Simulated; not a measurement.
# NaLiCl2: optical response, part 2 of 3

Aim: for NaLiCl2, relax the cell, tighten the relaxation for response calculations, get the dielectric function and derive Seebeck coefficients and conductivity over τ.

DFT LDA, scalar-relativistic, plane waves, PAW. This is a trial structure built by rule; it need not be a known or stable form of this composition.

**4. Full relaxation**

input.yaml

```yaml
crystal:
  lattice:
    - [1.8351571281, 1.0595284619, 6.0745289545]
    - [-1.8351571281, 1.0595284619, 6.0745289545]
    - [0.0, -2.1190569238, 6.0745289545]
  atoms:
    - { symbol: Na, position: [0.0, 0.0, 0.0] }
    - { symbol: Li, position: [0.5, 0.5, 0.5] }
    - { symbol: Cl, position: [0.7572225386, 0.7572225386, 0.7572225386] }
    - { symbol: Cl, position: [0.2427774614, 0.2427774614, 0.2427774614] }
basis:
  ecutwfc: 420
kpoints:
  mp_grid: { grid: [9, 9, 9] }
hamiltonian:
  xc: lda
scf:
  occupations: { method: gaussian, width: 0.02 }
output:
  forces: true
  stress: true
  eigenvalues: true
relax:
  adjacent_minimum: "off"
  f_tol: 0.005
  max_steps: 80
  cell: { stress_tol: 0.05 }
```

Output:

```text
Warning: RAYON_NUM_THREADS=1 ignored (pool sized by the plan → 1); use --threads N
basis.fft_grid_basis auto: the FFT boxes are laid along the combinations [[1, 0, -1], [0, 1, -1], [0, 0, 1]] of the cell's own vectors, 3.670, 3.670 and 6.434 Å long. The dense box has 25×25×45 points. Along the cell's own vectors, as sized, it would have 45×45×45, 3.24 times as many. Of the 12 symmetry operations that the crystal satisfies within crystal.symmetry.tolerance (time reversal apart; of a slab, those that keep its plane) the dense box along the cell's own vectors carries 12, and the one as laid loses 8 of those. basis.fft_grid_basis: typed keeps the cell's own vectors: state it where this run's energies or levels are differenced outside the engine with another run's, or held beside a run that keeps those vectors.
Engine: dft, aarch64-unknown-linux-gnu
Pseudopotentials: kind: paw
Pseudopotential: Na, paw, valence charge 9, recommended cutoff 420 eV (normal), Na.paw
Pseudopotential: Li, paw, valence charge 3, recommended cutoff 420 eV (normal), Li.paw
Pseudopotential: Cl, paw, valence charge 7, recommended cutoff 420 eV (normal), Cl.paw
Functional definition: SPW92
  exchange = slater_x
  correlation = pw_c
Crystal: 4 atoms, lattice volume = 70.868 Å³
Basis set: ecut = 420 eV, 1413 PW (Γ), FFT grids on a1−a3, a2−a3, a3
Bands: 17, of which v1, the nominal top of the filled ones, is band 13 counted from 1 (12 counted from 0)
Symmetry: 12 space group operations
Space group: R-3m (ITA 166), of the structure as read, at distance tolerance 4.1e-5 Å
k-points: 85 of 729
Non-local potential: Na, projectors of the file, l = 0: 3, l = 1: 2, l = 2: 1
Non-local potential: Li, projectors of the file, l = 0: 3, l = 1: 2, l = 2: 1
Non-local potential: Cl, projectors of the file, l = 0: 2, l = 1: 2, l = 2: 2
PAW form: soft (Blöchl's): semilocal exchange-correlation on the pseudo side does not see the compensation charge
PAW frozen core: Na, regenerated for the run's functional, and the local potential with it (the file was generated under x = pbe(κ = 0.804, μ = 0.2195149727645171), c = pbe(β = 0.06672455060314922))
PAW frozen core: Cl, regenerated for the run's functional, and the local potential with it (the file was generated under x = pbe(κ = 0.804, μ = 0.2195149727645171), c = pbe(β = 0.06672455060314922))
PAW one-centre angular grid: Na, 110 points (default); XC on 64 Gauss nodes
PAW one-centre angular grid: Li, 110 points (default); XC on 64 Gauss nodes
PAW one-centre angular grid: Cl, 110 points (default); XC on 64 Gauss nodes
Initial density: superposition of atomic densities (neutral atoms: chi_scale 0, normalization atom), corrected by the library's trained network
Initial wavefunctions: pseudopotential atomic-orbital guess
Functional: x = slater, c = lda
SCF iter   1: F=—  HF=-3763.767969 eV  |F-HF|=—  |Δ(HF+E_count)|=         —  Δρ=7.94e-3  dr2=3.53e-2  ethr=1.77e-3  ⟨swp⟩=6.2  Hψ=6935  notcnv=0
preconditioner: auto → none  [insulator: Δε(μ)=5.552 eV  Ē_g=12.654 eV  σ=0.020 eV  W_gap=1.00  n_scr=16 (ndim 8)  ℏωp=17.6 eV  f_vac=0.000  D(μ)=0.00/eV (n_scr^D=0)  ε∞_Penn≈2.9]
SCF iter   2: F=—  HF=-3763.751385 eV  |F-HF|=—  |Δ(HF+E_count)|=   1.66e-2  Δρ=2.94e-3  dr2=2.84e-3  ethr=1.36e-4  ⟨swp⟩=2.0  Hψ=3400  notcnv=0
SCF iter   3: F=—  HF=-3763.749980 eV  |F-HF|=—  |Δ(HF+E_count)|=   1.40e-3  Δρ=8.43e-4  dr2=4.90e-4  ethr=1.09e-5  ⟨swp⟩=2.0  Hψ=2771  notcnv=0
SCF iter   4: F=—  HF=-3763.749834 eV  |F-HF|=—  |Δ(HF+E_count)|=   1.47e-4  Δρ=2.32e-4  dr2=8.84e-5  ethr=1.89e-6  ⟨swp⟩=2.0  Hψ=2470  notcnv=0
SCF iter   5: F=—  HF=-3763.749814 eV  |F-HF|=—  |Δ(HF+E_count)|=   2.00e-5  Δρ=5.93e-5  dr2=1.59e-6  ethr=3.40e-7  ⟨swp⟩=2.0  Hψ=1927  notcnv=0
SCF iter   6: F=-3763.749813 eV  HF=-3763.749813 eV  |F-HF|=2.78e-8  |Δ(HF+E_count)|=   4.98e-7  Δρ=1.41e-5  dr2=5.78e-8  ethr=3.85e-10  ⟨swp⟩=3.0  Hψ=5452  notcnv=0
SCF 1 converged in 6 iterations: F = -3763.749813 eV  dr2 = 5.78e-8
relax step   1: F+E_penalty+E_count = -3763.74981310 eV  Δ(F+E_penalty+E_count) = +0.000e0 eV  max|allowed force component| = 3.861e-2 eV/Å  Δτ_max = 0.0000 Å  P = +0.165 GPa  Ω = 70.868 Å³  (6 SCF iters, dr2 threshold 1.00e-7 eV, accepted)
Crystal: 4 atoms, lattice volume = 71.023 Å³
Initial density: handed on by an earlier stage of this run
Initial wavefunctions: those handed on with the density
iter 1 solved again at ethr=7.75e-8 eV; its pass at ethr=3.10e-3 eV (dr2=2.01e-5 eV) is discarded
SCF iter   1: F=—  HF=-3763.750194 eV  |F-HF|=—  |Δ(HF+E_count)|=         —  Δρ=2.17e-4  dr2=1.94e-5  ethr=7.75e-8  ⟨swp⟩=2.6  Hψ=8647  notcnv=0
preconditioner: auto → none  [insulator: Δε(μ)=5.611 eV  Ē_g=12.711 eV  σ=0.020 eV  W_gap=1.00  n_scr=16 (ndim 8)  ℏωp=17.6 eV  f_vac=0.000  D(μ)=0.00/eV (n_scr^D=0)  ε∞_Penn≈2.9]
SCF iter   2: F=—  HF=-3763.750189 eV  |F-HF|=—  |Δ(HF+E_count)|=   5.60e-6  Δρ=9.95e-5  dr2=3.04e-6  ethr=7.47e-8  ⟨swp⟩=2.0  Hψ=2380  notcnv=0
SCF iter   3: F=—  HF=-3763.750188 eV  |F-HF|=—  |Δ(HF+E_count)|=   3.51e-7  Δρ=3.68e-5  dr2=8.44e-7  ethr=1.17e-8  ⟨swp⟩=2.0  Hψ=1897  notcnv=0
SCF iter   4: F=-3763.750188 eV  HF=-3763.750188 eV  |F-HF|=2.43e-8  |Δ(HF+E_count)|=   1.88e-7  Δρ=9.00e-6  dr2=4.02e-8  ethr=3.58e-10  ⟨swp⟩=3.0  Hψ=5295  notcnv=0
SCF 2 converged in 4 iterations: F = -3763.750188 eV  dr2 = 4.02e-8
relax step   2: F+E_penalty+E_count = -3763.75018819 eV  Δ(F+E_penalty+E_count) = -3.751e-4 eV  max|allowed force component| = 4.468e-4 eV/Å  Δτ_max = 0.0069 Å  P = +0.071 GPa  Ω = 71.023 Å³  energy of the carried Pulay correction = -3.312e-6 eV  (4 SCF iters, dr2 threshold 9.32e-8 eV, accepted)
Crystal: 4 atoms, lattice volume = 71.116 Å³
iter 1 solved again at ethr=2.05e-8 eV; its pass at ethr=3.10e-3 eV (dr2=5.34e-6 eV) is discarded
SCF iter   1: F=—  HF=-3763.750227 eV  |F-HF|=—  |Δ(HF+E_count)|=         —  Δρ=6.48e-5  dr2=3.88e-6  ethr=2.05e-8  ⟨swp⟩=2.1  Hψ=8350  notcnv=0
preconditioner: auto → none  [insulator: Δε(μ)=5.601 eV  Ē_g=12.705 eV  σ=0.020 eV  W_gap=1.00  n_scr=16 (ndim 8)  ℏωp=17.6 eV  f_vac=0.000  D(μ)=0.00/eV (n_scr^D=0)  ε∞_Penn≈2.9]
SCF iter   2: F=—  HF=-3763.750226 eV  |F-HF|=—  |Δ(HF+E_count)|=   1.45e-6  Δρ=3.30e-5  dr2=6.91e-7  ethr=1.49e-8  ⟨swp⟩=2.0  Hψ=2380  notcnv=0
SCF iter   3: F=—  HF=-3763.750225 eV  |F-HF|=—  |Δ(HF+E_count)|=   1.61e-7  Δρ=1.56e-5  dr2=1.26e-7  ethr=2.66e-9  ⟨swp⟩=2.0  Hψ=1922  notcnv=0
SCF iter   4: F=-3763.750225 eV  HF=-3763.750225 eV  |F-HF|=6.42e-9  |Δ(HF+E_count)|=   2.86e-8  Δρ=5.18e-6  dr2=1.42e-8  ethr=1.19e-10  ⟨swp⟩=4.0  Hψ=4604  notcnv=0
SCF 3 converged in 4 iterations: F = -3763.750225 eV  dr2 = 1.42e-8
relax step   3: F+E_penalty+E_count = -3763.75022546 eV  Δ(F+E_penalty+E_count) = -3.726e-5 eV  max|allowed force component| = 1.201e-3 eV/Å  Δτ_max = 0.0003 Å  P = +0.022 GPa  Ω = 71.116 Å³  energy of the carried Pulay correction = -5.306e-6 eV  (4 SCF iters, dr2 threshold 3.10e-8 eV, accepted)
Initial wavefunctions: pseudopotential atomic-orbital guess (no wavefunctions were taken with the density)
iter 1 solved again at ethr=1.63e-8 eV; its pass at ethr=3.10e-3 eV (dr2=4.23e-6 eV) is discarded
SCF iter   1: F=—  HF=-3763.750227 eV  |F-HF|=—  |Δ(HF+E_count)|=         —  Δρ=7.01e-5  dr2=8.53e-8  ethr=1.63e-8  ⟨swp⟩=3.0  Hψ=11320  notcnv=0
preconditioner: auto → none  [insulator: Δε(μ)=5.600 eV  Ē_g=12.704 eV  σ=0.020 eV  W_gap=1.00  n_scr=16 (ndim 8)  ℏωp=17.6 eV  f_vac=0.000  D(μ)=0.00/eV (n_scr^D=0)  ε∞_Penn≈2.9]
SCF iter   2: F=—  HF=-3763.750229 eV  |F-HF|=—  |Δ(HF+E_count)|=   2.13e-6  Δρ=3.51e-5  dr2=2.02e-8  ethr=3.28e-10  ⟨swp⟩=1.2  Hψ=1523  notcnv=0
SCF iter   3: F=—  HF=-3763.750230 eV  |F-HF|=—  |Δ(HF+E_count)|=   1.10e-6  Δρ=1.79e-6  dr2=1.10e-9  ethr=7.78e-11  ⟨swp⟩=1.0  Hψ=1445  notcnv=0
SCF iter   4: F=-3763.750230 eV  HF=-3763.750230 eV  |F-HF|=2.27e-11  |Δ(HF+E_count)|=   1.45e-9  Δρ=1.60e-7  dr2=3.67e-11  ethr=1.00e-12  ⟨swp⟩=3.0  Hψ=6017  notcnv=0
SCF 4 converged in 4 iterations: F = -3763.750230 eV  dr2 = 3.67e-11
relax step   4: F+E_penalty+E_count = -3763.75023039 eV  Δ(F+E_penalty+E_count) = -4.934e-6 eV  max|allowed force component| = 1.223e-3 eV/Å  Δτ_max = 0.0000 Å  P = +0.022 GPa  Ω = 71.116 Å³  stress off target by 3.07e-2 GPa  SCF on the basis re-selected at this cell (its energy is not comparable with the rows above)  (4 SCF iters)
basis re-selected at this cell: Δ(F+E_penalty+E_count) = -4.934e-6 eV, ΔP = +0.000 GPa vs the last step (what re-selecting the basis moved, of the pressure what is left beyond the Pulay correction that the steps carried, after the strain that the cell walked since its last selection, with what the two solves' SCF thresholds leave and, on support functions, any second-order correction that the steps lacked; it is no measure of the basis error at this ecutwfc). This SCF's stress stands 3.07e-2 GPa from its target on what of the cell is left free (relax.cell.stress_tol is 5.00e-2 GPa) and its largest allowed force component is 1.22e-3 eV/Å (relax.f_tol is 5.00e-3 eV/Å): within both
SCF converged after 4 iterations
Free energy (F): -3763.750230 eV
Harris-Foulkes:  -3763.750230 eV  (|F-HF|=2.27e-11)
Internal energy: -3763.750230 eV  (E = F + TS)
E sigma→0 (E₀):  -3763.750230 eV
Fermi energy:    4.824922 eV
--- Per-component energies (eV) ---
  E_band       = -319.003077
  E_kinetic    = 467.460436
  E_local      = -1830.495432  (includes V_loc(G=0)·N_el)
  E_nonlocal   = 144.275410
  E_hartree    = 628.388357
  E_xc         = -262.384596
  E_vxc        = -308.743165  (∫ρ·V_xc dr)
  E_paw        = -1513.807146  (= ΣΔE_a)
  E_vpaw       = -48.277259  (= ΣTr[D̂ρ^β])
  E_aug_tail   = 0.000155  (compensation charges beyond the density's cutoff)
  E_ewald      = -1397.709289
  E_core_change = 0.521874  (= ΣΔE_core)
  E_smearing   = -0.000000  (= −TS)
  E_closure    = -0.000000  (closes the sum)
  Σ components = -3763.750230   (vs F -3763.750230, Δ=0.00e0)
--- Forces (eV/Å), atoms counted from 1 ---
  atom   1  Na     0.00000000     0.00000000     0.00000000
  atom   2  Li    -0.00000000     0.00000000     0.00000000
  atom   3  Cl    -0.00000000     0.00000000    -0.00122262
  atom   4  Cl     0.00000000    -0.00000000     0.00122262
  max |Σ_I F_I| component: 5.25e-31 eV/Å
--- Stress (GPa, compression-positive) ---
        0.017166       0.000000      -0.000000
        0.000000       0.017166       0.000000
       -0.000000       0.000000       0.030710
  P = ⅓ Tr σ = 0.0217 GPa (0.217 kbar)
--- Band table (eV; the first three rows and the last of 85) ---
  k-point 0: bands = ["-46.2685", "-40.2148", "-18.8023", "-18.7793", "-18.7793", "-11.2403", "-10.6236", "-0.7777", "1.7051", "1.7051", "2.0056", "2.0249", "2.0249", "7.6249", "8.7354", "11.7769", "11.7769"]
  k-point 1: bands = ["-46.2682", "-40.2146", "-18.8003", "-18.7853", "-18.7805", "-11.1825", "-10.5999", "-0.6805", "1.3500", "1.6238", "1.6845", "1.9664", "1.9703", "8.0254", "9.1804", "11.6153", "12.0086"]
  k-point 2: bands = ["-46.2676", "-40.2140", "-18.8009", "-18.7949", "-18.7835", "-11.0272", "-10.5425", "-0.4069", "0.6271", "0.9292", "1.4326", "1.8116", "1.8338", "8.8939", "9.9692", "11.5197", "11.8937"]
  k-point 84: bands = ["-46.2682", "-40.2146", "-18.8007", "-18.7853", "-18.7805", "-11.0002", "-10.8086", "0.2205", "0.5651", "1.5034", "1.6731", "1.7477", "1.9133", "8.9553", "9.7784", "10.9300", "11.7767"]
--- Relaxed structure (3 steps of the walk, 3 accepted, 1 SCFs on fresh bases) ---
  F+E_penalty+E_count = -3763.75023039 eV   max|allowed force component| = 1.223e-3 eV/Å   (the final SCF, on the basis selected at the relaxed cell)
  cell:  # Å, volume = 71.1160 Å³
    - [1.836849229029773, 1.0605053968410951, 6.0845663382461925]
    - [-1.836849229029773, 1.0605053968410951, 6.0845663382461925]
    - [1.2404216865428346e-33, -2.1210107936821916, 6.0845663382461925]
  atoms:
    - { symbol: Na, position: [2.52851388015851e-20, 2.5285138801585052e-20, 2.528513880158506e-20] }
    - { symbol: Li, position: [0.5, 0.5, 0.5] }
    - { symbol: Cl, position: [0.7576189065161885, 0.7576189065161885, 0.7576189065161885] }
    - { symbol: Cl, position: [0.24238109348381157, 0.24238109348381157, 0.2423810934838116] }
```

Run time: 25 s. Hardware: 1 thread of an Arm CPU, shared host; peak memory 0.37 GiB.

Relaxation path:

| step | energy from step 1 (eV/cell) | largest force component (eV/Å) | pressure (GPa) | volume (Å³) |
| --- | --- | --- | --- | --- |
| 1 | 0.0000 | 0.0386 | 0.16 | 70.87 |
| 2 | -0.0004 | 0.0004 | 0.07 | 71.02 |
| 3 | -0.0004 | 0.0012 | 0.02 | 71.12 |
| 4 | -0.0004 | 0.0012 | 0.02 | 71.12 |

Step 1 is the start. Step 4 repeats the geometry before it on a plane-wave basis chosen anew for that cell, so its energy need not be comparable with the rows above.

Lengths and angles in the start's conventional setting:

|  | before | after | change |
| --- | --- | --- | --- |
| a (Å) | 3.670 | 3.674 | +0.1 % |
| b (Å) | 3.670 | 3.674 | +0.1 % |
| c (Å) | 18.224 | 18.254 | +0.2 % |
| volume (Å³/atom) | 17.72 | 17.78 | +0.4 % |
| shortest distance (Å) | 2.533 | 2.532 | 0.0 % |
| space group (0.01 Å) | R-3m | R-3m | same |

Forces and stress were held to the start's 12 operations: a distortion of lower symmetry was not tested.

It is a trial structure (swap of K by Li in KNaCl2), so another structure or a mixture of phases may lie lower.

[end of part 2 of 3]
